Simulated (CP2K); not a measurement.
**CH8AlNSSi (SMILES C[S][Al]([NH2])[SiH3]): PM3**

Aim: the energy difference between two shapes of CH8AlNSSi at PM3, from 2 runs. 

The calculation is run with CP2K 2026.2.

1 further run of the same task is left out (set aside as unsound or not needed).

## (1) The molecule

The species is CH8AlNSSi (13 atoms), meant as a singlet with charge 0. SMILES: `C[S][Al]([NH2])[SiH3]`. Geometry: a rough force-field guess. This is one conformer, not always the lowest.

Bond lengths: C1–S2 1.767 Å, S2–Al3 2.264 Å, Al3–N4 1.967 Å, Al3–Si5 2.374 Å, C1–H6 1.153 Å, C1–H7 1.079 Å, C1–H8 1.169 Å, N4–H9 0.966 Å, N4–H10 1.025 Å, Si5–H11 1.464 Å, Si5–H12 1.493 Å, Si5–H13 1.437 Å. Some angles: C1–S2–Al3 93.0°, S2–Al3–N4 121.2°, S2–Al3–Si5 120.4°, N4–Al3–Si5 118.3°, S2–C1–H6 110.0°, S2–C1–H7 113.7°, S2–C1–H8 109.9°, Al3–N4–H9 106.6°, Al3–N4–H10 105.5°, Al3–Si5–H11 107.6°.

## (2) The energy at PM3

File gas.inp:

```
&GLOBAL
  PROJECT_NAME gas
  RUN_TYPE ENERGY
  PRINT_LEVEL MEDIUM
&END GLOBAL

&FORCE_EVAL
  METHOD QS
  &DFT
    CHARGE 0
    MULTIPLICITY 1
    &QS
      METHOD PM3
      EPS_DEFAULT 1.0E-10
      &SE
        &COULOMB
          CUTOFF [angstrom] 50
          RC_RANGE [angstrom] 0
        &END COULOMB
        &EXCHANGE
          CUTOFF [angstrom] 50
          RC_RANGE [angstrom] 0
        &END EXCHANGE
      &END SE
    &END QS
    &POISSON
      PERIODIC NONE
      POISSON_SOLVER ANALYTIC
    &END POISSON
    &SCF
      SCF_GUESS ATOMIC
      EPS_SCF 1.0E-07
      MAX_SCF 80
      ADDED_MOS 4
      &DIAGONALIZATION
        ALGORITHM STANDARD
      &END DIAGONALIZATION
      &MIXING
        METHOD DIRECT_P_MIXING
        ALPHA 0.4
      &END MIXING
    &END SCF
    &PRINT
      &MOMENTS
        PERIODIC F
        REFERENCE COM
        MAX_MOMENT 1
      &END MOMENTS
      &MO ON
        ENERGIES T
        OCCUPATION_NUMBERS T
        NDIGITS 6
        &EACH
          QS_SCF 0
        &END EACH
        ADD_LAST NUMERIC
      &END MO
      &HIRSHFELD OFF
      &END HIRSHFELD
    &END PRINT
  &END DFT
  &SUBSYS
    &CELL
      ABC [angstrom] 17.5 16.9 15.6
      PERIODIC NONE
    &END CELL
    &COORD
      UNIT bohr
      C     -4.2866547     1.2570458     1.4227748
      S     -1.7247530     0.9798230     3.5451262
      Al     1.1204186     0.4403062     0.3970315
      N      3.0507739     3.3089104    -0.9656500
      Si     1.9972515    -3.6609664    -1.1944959
      H     -6.1227126     1.6763760     2.5199498
      H     -4.5634996    -0.3890946     0.2524674
      H     -4.0101878     3.0322545     0.1368162
      H      4.1953810     2.6221840    -2.2119244
      H      3.9801412     4.0755723     0.5500993
      H     -0.3762445    -4.7144887    -2.1488076
      H      2.9659252    -5.2509820     0.9259658
      H      3.8129004    -3.4425141    -3.2013850
    &END COORD
    &TOPOLOGY
      &CENTER_COORDINATES
      &END CENTER_COORDINATES
    &END TOPOLOGY
  &END SUBSYS
&END FORCE_EVAL
```

Started as:

```
OMP_NUM_THREADS=1 cp2k.psmp gas.inp > gas.out
```

Output:

```text
CP2K| version string:                                       CP2K version 2026.2
[...]
 GLOBAL| Method name                                                        CP2K
[...]
 GLOBAL| Run type                                                         ENERGY
[...]
                             - Atoms:                                         13
[...]
                             - Spherical basis functions:                     28
[...]
 Number of electrons:                                                         30
[...]
     1 P_Mix/Diag. 0.40E+00    0.0     0.69580711       -19.9026858619 -1.99E+01
[...]
    35 DIIS/Diag.  0.49E-07    0.0     0.00000010       -26.1471697391  1.42E-14
  *** SCF run converged in    35 steps ***
  Core-core repulsion energy [eV]:                           1698.15540435639900
  Core Hamiltonian energy [eV]:                             -1054.24155407935973
  Two-electron integral energy [eV]:                        -2710.82904561971145
  Electronic energy [eV]:                                   -2409.65607688921546
  Total energy [eV]:                                         -711.50067253281668
  Atomic reference energy [eV]:                               712.94908617008798
  Heat of formation [kcal/mol]:                                33.40121460904264
[...]
 SE_DIPOLE| Moment [Debye]         -1.47410351      -0.15443158       2.55689275
 SE_DIPOLE| Derivative [a.u.]       0.00000000       0.00000000       0.00000000
 ENERGY| Total FORCE_EVAL ( QS ) energy [hartree]            -26.147169739086536
[...]
```

It took 0.48 s on 1 thread of Arm Neoverse N1, shared host; peak memory 0.13 GiB.

## (3) The distorted shape

File molecule.inp:

```
&GLOBAL
  PROJECT_NAME molecule
  RUN_TYPE ENERGY
  PRINT_LEVEL MEDIUM
&END GLOBAL
&FORCE_EVAL
  METHOD Quickstep
  &DFT
    ! Quickstep
    &QS
      METHOD PM3
      EPS_DEFAULT 1.0E-10
      &SE
        &COULOMB
          CUTOFF [angstrom] 50
          RC_RANGE [angstrom] 0
        &END COULOMB
        &EXCHANGE
          CUTOFF [angstrom] 50
          RC_RANGE [angstrom] 0
        &END EXCHANGE
      &END SE
    &END QS
    ! no periodic images
    &POISSON
      PERIODIC NONE
      POISSON_SOLVER ANALYTIC
    &END POISSON
    ! SCF settings
    &SCF
      SCF_GUESS ATOMIC
      EPS_SCF 1.0E-07
      MAX_SCF 80
      ADDED_MOS 4
      &DIAGONALIZATION
        ALGORITHM STANDARD
      &END DIAGONALIZATION
      &MIXING
        METHOD DIRECT_P_MIXING
        ALPHA 0.4
      &END MIXING
    &END SCF
    &PRINT
      &MOMENTS
        PERIODIC F
        REFERENCE COM
        MAX_MOMENT 1
      &END MOMENTS
      &MO ON
        ENERGIES T
        OCCUPATION_NUMBERS T
        NDIGITS 6
        &EACH
          QS_SCF 0
        &END EACH
        ADD_LAST NUMERIC
      &END MO
      &HIRSHFELD OFF
      &END HIRSHFELD
    &END PRINT
  &END DFT
  &SUBSYS
    &CELL
      ABC 17.4 17 15.5
      PERIODIC NONE
    &END CELL
    &COORD
      UNIT bohr
      C     -4.2595183     1.2648901     1.3247471
      S     -1.6926447     1.1935227     3.5471709
      Al     1.2682519     0.3939021     0.3880553
      N      3.1865715     3.2770270    -0.8976974
      Si     1.9479391    -3.7377460    -1.1214051
      H     -6.0611038     1.7815828     2.6308427
      H     -4.7014213    -0.2400708     0.0968919
      H     -4.1251871     2.9676165    -0.0077762
      H      4.2026999     2.7274814    -2.3522215
      H      4.1053620     4.1470191     0.4953671
      H     -0.4319668    -4.6657017    -1.9357051
      H      3.0742858    -5.2190192     0.9950617
      H      3.9184888    -3.4993117    -3.0994116
    &END COORD
    &TOPOLOGY
      &CENTER_COORDINATES
      &END CENTER_COORDINATES
    &END TOPOLOGY
  &END SUBSYS
&END FORCE_EVAL
```

Started as:

```
OMP_NUM_THREADS=1 cp2k.psmp -i molecule.inp > molecule.out 2>&1
```

Output:

```text
CP2K| version string:                                       CP2K version 2026.2
[...]
 GLOBAL| Method name                                                        CP2K
[...]
 GLOBAL| Run type                                                         ENERGY
[...]
                             - Atoms:                                         13
[...]
                             - Spherical basis functions:                     28
[...]
 Number of electrons:                                                         30
[...]
     1 P_Mix/Diag. 0.40E+00    0.0     0.70044113       -19.9139499763 -1.99E+01
[...]
    29 DIIS/Diag.  0.45E-07    0.0     0.00000007       -26.1458042924 -7.11E-15
  *** SCF run converged in    29 steps ***
  Core-core repulsion energy [eV]:                           1689.43931023537516
  Core Hamiltonian energy [eV]:                             -1053.20227737050209
  Two-electron integral energy [eV]:                        -2695.40109940614002
  Electronic energy [eV]:                                   -2400.90282707357210
  Total energy [eV]:                                         -711.46351683819682
  Atomic reference energy [eV]:                               712.94908617008798
  Heat of formation [kcal/mol]:                                34.25804534993620
[...]
 SE_DIPOLE| Moment [Debye]         -1.67548846      -0.25126722       2.78947001
 SE_DIPOLE| Derivative [a.u.]       0.00000000       0.00000000       0.00000000
 ENERGY| Total FORCE_EVAL ( QS ) energy [hartree]            -26.145804292374393
[...]
```

It took 0.48 s on 1 thread of Arm Neoverse N1, shared host; peak memory 0.13 GiB.

## (4) What came out

Level: PM3.

```
                              quantity          value
             first shape: total energy   -26.14717 Eh
            first shape: dipole moment         2.96 D
              first shape: HOMO energy       -8.52 eV
              first shape: LUMO energy       -3.07 eV
            first shape: HOMO–LUMO gap        5.45 eV
        first shape: heat of formation  33.4 kcal/mol
         distorted shape: total energy   -26.14580 Eh
        distorted shape: dipole moment         3.26 D
          distorted shape: HOMO energy       -8.55 eV
          distorted shape: LUMO energy       -3.01 eV
        distorted shape: HOMO–LUMO gap        5.54 eV
    distorted shape: heat of formation  34.3 kcal/mol
energy change with the atoms displaced       0.037 eV
```

With the atoms displaced the energy rises by 0.04 eV (0.9 kcal/mol). The first shape isn't relaxed at this level, so the change isn't measured from a minimum.
